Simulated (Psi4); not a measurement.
# CH4Be (BeMeH): FNO-CCSD/pcseg-2 (density fitting, density fitting for correlation, occ tolerance 1e-06)

What is the energy change on altering one bond length of CH4Be (BeMeH) at FNO-CCSD/pcseg-2 (density fitting, density fitting for correlation, occ tolerance 1e-06)? 

The calculation is run with Psi4 1.11.

2 further runs of the same task are left out: 2 set aside as unsound or not needed.

## 1. The molecule

The species is CH4Be (6 atoms), meant as a singlet with charge 0. SMILES: `[H][Be][CH3]`. Geometry: a GFN2-xTB relaxation, a rough one for these elements and not checked as a minimum.

Bond lengths: Be1–C2 1.726 Å, C2–H3 1.092 Å, C2–H4 1.092 Å, C2–H5 1.092 Å, Be1–H6 1.281 Å. Angles: Be1–C2–H3 114.5°, Be1–C2–H4 114.2°, Be1–C2–H5 114.2°, C2–Be1–H6 179.6°, H3–C2–H4 104.2°, H3–C2–H5 104.3°, H4–C2–H5 104.2°.

## 2. A single-point energy at FNO-CCSD/pcseg-2 (density fitting, density fitting for correlation, occ tolerance 1e-06)

Input file job.json:

```json
{
 "schema_name": "qcschema_input",
 "schema_version": 1,
 "molecule": {
  "schema_name": "qcschema_molecule",
  "schema_version": 2,
  "symbols": ["Be", "C", "H", "H", "H", "H"],
  "geometry": [-0.01536347, 0.01120608, -2.19538933, 0.00311805, 0.00039684, 1.06571105, -0.81343261, 1.68459635, 1.9326607, 1.88611675, -0.13674058, 1.89925034, -1.04040762, -1.56503338, 1.91344219, -0.0200311, 0.00555579, -4.61569385],
  "molecular_charge": 0,
  "molecular_multiplicity": 1
 },
 "driver": "energy",
 "model": {
  "method": "fno-ccsd",
  "basis": "pcseg-2"
 },
 "keywords": {
  "scf_type": "df",
  "freeze_core": true,
  "cc_type": "df",
  "occ_tolerance": 1e-06
 }
}
```

On the command line:

```console
$ psi4 --qcschema job.json -n 1 --memory 1600MB
```

stdout:

```text
[...]
  Running in c1 symmetry.
[...]
  Nuclear repulsion =   22.808945074103097
[...]
  Multiplicity = 1
[...]
  Nalpha       = 7
  Nbeta        = 7
[...]
    Number of basis functions: 101
[...]
   @DF-RHF iter   1:   -54.72550181307307   -7.75280e-01   4.40063e-03 ADIIS/DIIS
[...]
   @DF-RHF iter   9:   -54.83279071204277   -3.35660e-11   7.50145e-09 DIIS
[...]
    Orbital Energies [Eh]
    ---------------------
    Doubly Occupied:
       1A    -11.174868     2A     -4.651947     3A     -0.909821
       4A     -0.523810     5A     -0.523542     6A     -0.478900
       7A     -0.430916
[...]
  @DF-RHF Final Energy:   -54.83279071204277
   => Energetics <=
    Nuclear Repulsion Energy =             22.8089450741030966
    One-Electron Energy =                -117.8958627250364373
    Two-Electron Energy =                  40.2541269388905789
    Total Energy =                        -54.8327907120427653
[...]
 Multipole Moments:
 ------------------------------------------------------------------------------------
     Multipole            Electronic (a.u.)      Nuclear  (a.u.)        Total (a.u.)
 ------------------------------------------------------------------------------------
 L = 1.  Multiply by 2.5417464519 to convert [e a0] to [Debye]
 Dipole X            :         -0.0212833            0.0190859           -0.0021974
 Dipole Y            :          0.0211297           -0.0169877            0.0041420
 Dipole Z            :         -1.9054735            2.0172748            0.1118013
 Magnitude           :                                                    0.1118996
[...]
      * MP2 total energy:                   -55.063283026278
[...]
      * CCSD total energy:                  -55.089181212373
[...]
```

The result, in JSON:

```text
{
 "driver": "energy",
 "model": {
  "method": "fno-ccsd",
  "basis": "pcseg-2"
 },
 "success": true,
 "return_result": -55.08918121237297,
 "properties": {
  "calcinfo_nbasis": 101,
  "calcinfo_nmo": 101,
  "calcinfo_nalpha": 7,
  "calcinfo_nbeta": 7,
  "calcinfo_natom": 6,
  "nuclear_repulsion_energy": 22.808945074103097,
  "return_energy": -55.08918121237297,
  "scf_one_electron_energy": -117.89586272503644,
  "scf_two_electron_energy": 40.25412693889058,
  "scf_dipole_moment": [-0.002197352623191408, 0.004141999051703378, 0.11180133607419274],
  "scf_total_energy": -54.832790712042765,
  "scf_iterations": 9,
  "mp2_same_spin_correlation_energy": -0.04139058891500139,
  "mp2_opposite_spin_correlation_energy": -0.18910172532065853,
  "mp2_singles_energy": 0.0,
  "mp2_doubles_energy": -0.2304923142356599,
  "mp2_correlation_energy": -0.2304923142356599,
  "mp2_total_energy": -55.06328302627843,
  "ccsd_same_spin_correlation_energy": -0.03967771008545467,
  "ccsd_opposite_spin_correlation_energy": -0.21671279024475107,
  "ccsd_singles_energy": 0.0,
  "ccsd_doubles_energy": -0.2563905003302057,
  "ccsd_correlation_energy": -0.2563905003302057,
  "ccsd_total_energy": -55.08918121237297,
  "ccsd_iterations": 13
 }
}
```

Wall time 11 s (1 thread of Intel Xeon Platinum 8488C (Sapphire Rapids), shared host); peak memory 0.25 GiB.

## 3. The distorted shape

Input file job.json:

```json
{
 "schema_name": "qcschema_input",
 "schema_version": 1,
 "molecule": {
  "schema_name": "qcschema_molecule",
  "schema_version": 2,
  "symbols": ["Be", "C", "H", "H", "H", "H"],
  "geometry": [1.02811495, 1.57656638, -3.04308267, 1.04659647, 1.56575715, 0.2180177, 0.23004581, 3.24995666, 1.08496736, 2.92959517, 1.42861972, 1.051557, -1.04040762, -1.56503338, 1.91344219, 1.02344732, 1.5709161, -5.4633872],
  "molecular_charge": 0,
  "molecular_multiplicity": 1
 },
 "driver": "energy",
 "model": {
  "method": "fno-ccsd",
  "basis": "pcseg-2"
 },
 "keywords": {
  "scf_type": "df",
  "freeze_core": true,
  "cc_type": "df",
  "occ_tolerance": 1e-06
 }
}
```

On the command line:

```console
$ psi4 --qcschema job.json -n 1 --memory 1600MB
```

stdout:

```text
[...]
  Running in c1 symmetry.
[...]
  Nuclear repulsion =   20.868582972397306
[...]
  Multiplicity = 1
[...]
  Nalpha       = 7
  Nbeta        = 7
[...]
    Number of basis functions: 101
[...]
   @DF-RHF iter   1:   -54.44671108982111   -8.39861e-01   5.08004e-03 DIIS/ADIIS
[...]
   @DF-RHF iter  11:   -54.66755649202714   -1.84102e-11   5.59878e-09 DIIS
[...]
    Orbital Energies [Eh]
    ---------------------
    Doubly Occupied:
       1A    -11.274279     2A     -4.679004     3A     -0.906497
       4A     -0.568627     5A     -0.505556     6A     -0.472197
       7A     -0.345731
[...]
  @DF-RHF Final Energy:   -54.66755649202714
   => Energetics <=
    Nuclear Repulsion Energy =             20.8685829723973058
    One-Electron Energy =                -113.5684948962064880
    Two-Electron Energy =                  38.0323554317820438
    Total Energy =                        -54.6675564920271384
[...]
 Multipole Moments:
 ------------------------------------------------------------------------------------
     Multipole            Electronic (a.u.)      Nuclear  (a.u.)        Total (a.u.)
 ------------------------------------------------------------------------------------
 L = 1.  Multiply by 2.5417464519 to convert [e a0] to [Debye]
 Dipole X            :          0.8876584           -0.4364946            0.4511638
 Dipole Y            :          1.3838355           -0.7004208            0.6834148
 Dipole Z            :         -2.6293823            2.3873760           -0.2420063
 Magnitude           :                                                    0.8539154
[...]
      * MP2 total energy:                   -54.904294252696
[...]
      * CCSD total energy:                  -54.945634376844
[...]
```

The result, in JSON:

```text
{
 "driver": "energy",
 "model": {
  "method": "fno-ccsd",
  "basis": "pcseg-2"
 },
 "success": true,
 "return_result": -54.94563437684353,
 "properties": {
  "calcinfo_nbasis": 101,
  "calcinfo_nmo": 101,
  "calcinfo_nalpha": 7,
  "calcinfo_nbeta": 7,
  "calcinfo_natom": 6,
  "nuclear_repulsion_energy": 20.868582972397306,
  "return_energy": -54.94563437684353,
  "scf_one_electron_energy": -113.56849489620649,
  "scf_two_electron_energy": 38.032355431782044,
  "scf_dipole_moment": [0.4511637722185731, 0.6834147587501969, -0.24200630645570165],
  "scf_total_energy": -54.66755649202714,
  "scf_iterations": 11,
  "mp2_same_spin_correlation_energy": -0.0380593543307379,
  "mp2_opposite_spin_correlation_energy": -0.19867840633833528,
  "mp2_singles_energy": 0.0,
  "mp2_doubles_energy": -0.23673776066907318,
  "mp2_correlation_energy": -0.23673776066907318,
  "mp2_total_energy": -54.90429425269621,
  "ccsd_same_spin_correlation_energy": -0.03568681073165677,
  "ccsd_opposite_spin_correlation_energy": -0.24239107408473698,
  "ccsd_singles_energy": 0.0,
  "ccsd_doubles_energy": -0.27807788481639373,
  "ccsd_correlation_energy": -0.27807788481639373,
  "ccsd_total_energy": -54.94563437684353,
  "ccsd_iterations": 17
 }
}
```

Wall time 14 s (1 thread of Intel Xeon Platinum 8488C (Sapphire Rapids), shared host); peak memory 0.25 GiB.

## 4. Outcome

Level: FNO-CCSD/pcseg-2 (density fitting, density fitting for correlation, occ tolerance 1e-06), 2 core orbitals frozen.

```
                                                         quantity         value
                                        first shape: total energy  -55.08918 Eh
                 first shape: HOMO energy (Hartree–Fock orbitals)     -11.73 eV
                 first shape: LUMO energy (Hartree–Fock orbitals)       2.01 eV
               first shape: HOMO–LUMO gap (Hartree–Fock orbitals)      13.73 eV
         first shape: correlation energy (2 core orbitals frozen)    -256.4 mEh
                                       first shape: T1 diagnostic         0.008
                                    distorted shape: total energy  -54.94563 Eh
             distorted shape: HOMO energy (Hartree–Fock orbitals)      -9.41 eV
             distorted shape: LUMO energy (Hartree–Fock orbitals)       0.35 eV
           distorted shape: HOMO–LUMO gap (Hartree–Fock orbitals)       9.76 eV
     distorted shape: correlation energy (2 core orbitals frozen)    -278.1 mEh
                                   distorted shape: T1 diagnostic         0.035
energy change with the C2–H5 bond stretched from 1.092 to 2.184 Å      3.906 eV
```

**Reading.** One bond (distorted shape) is far stretched, which a spin-restricted single reference describes badly; a broken-symmetry solution may lie lower. With the C2–H5 bond stretched from 1.092 to 2.184 Å the energy rises by 3.91 eV (377 kJ/mol). The first shape isn't relaxed at this level, so the change isn't measured from a minimum. A restricted reference can't describe the breaking bond well at this length. The T1 diagnostic (distorted shape) of 0.035 is above the customary mark for such species, so a single reference may not serve.
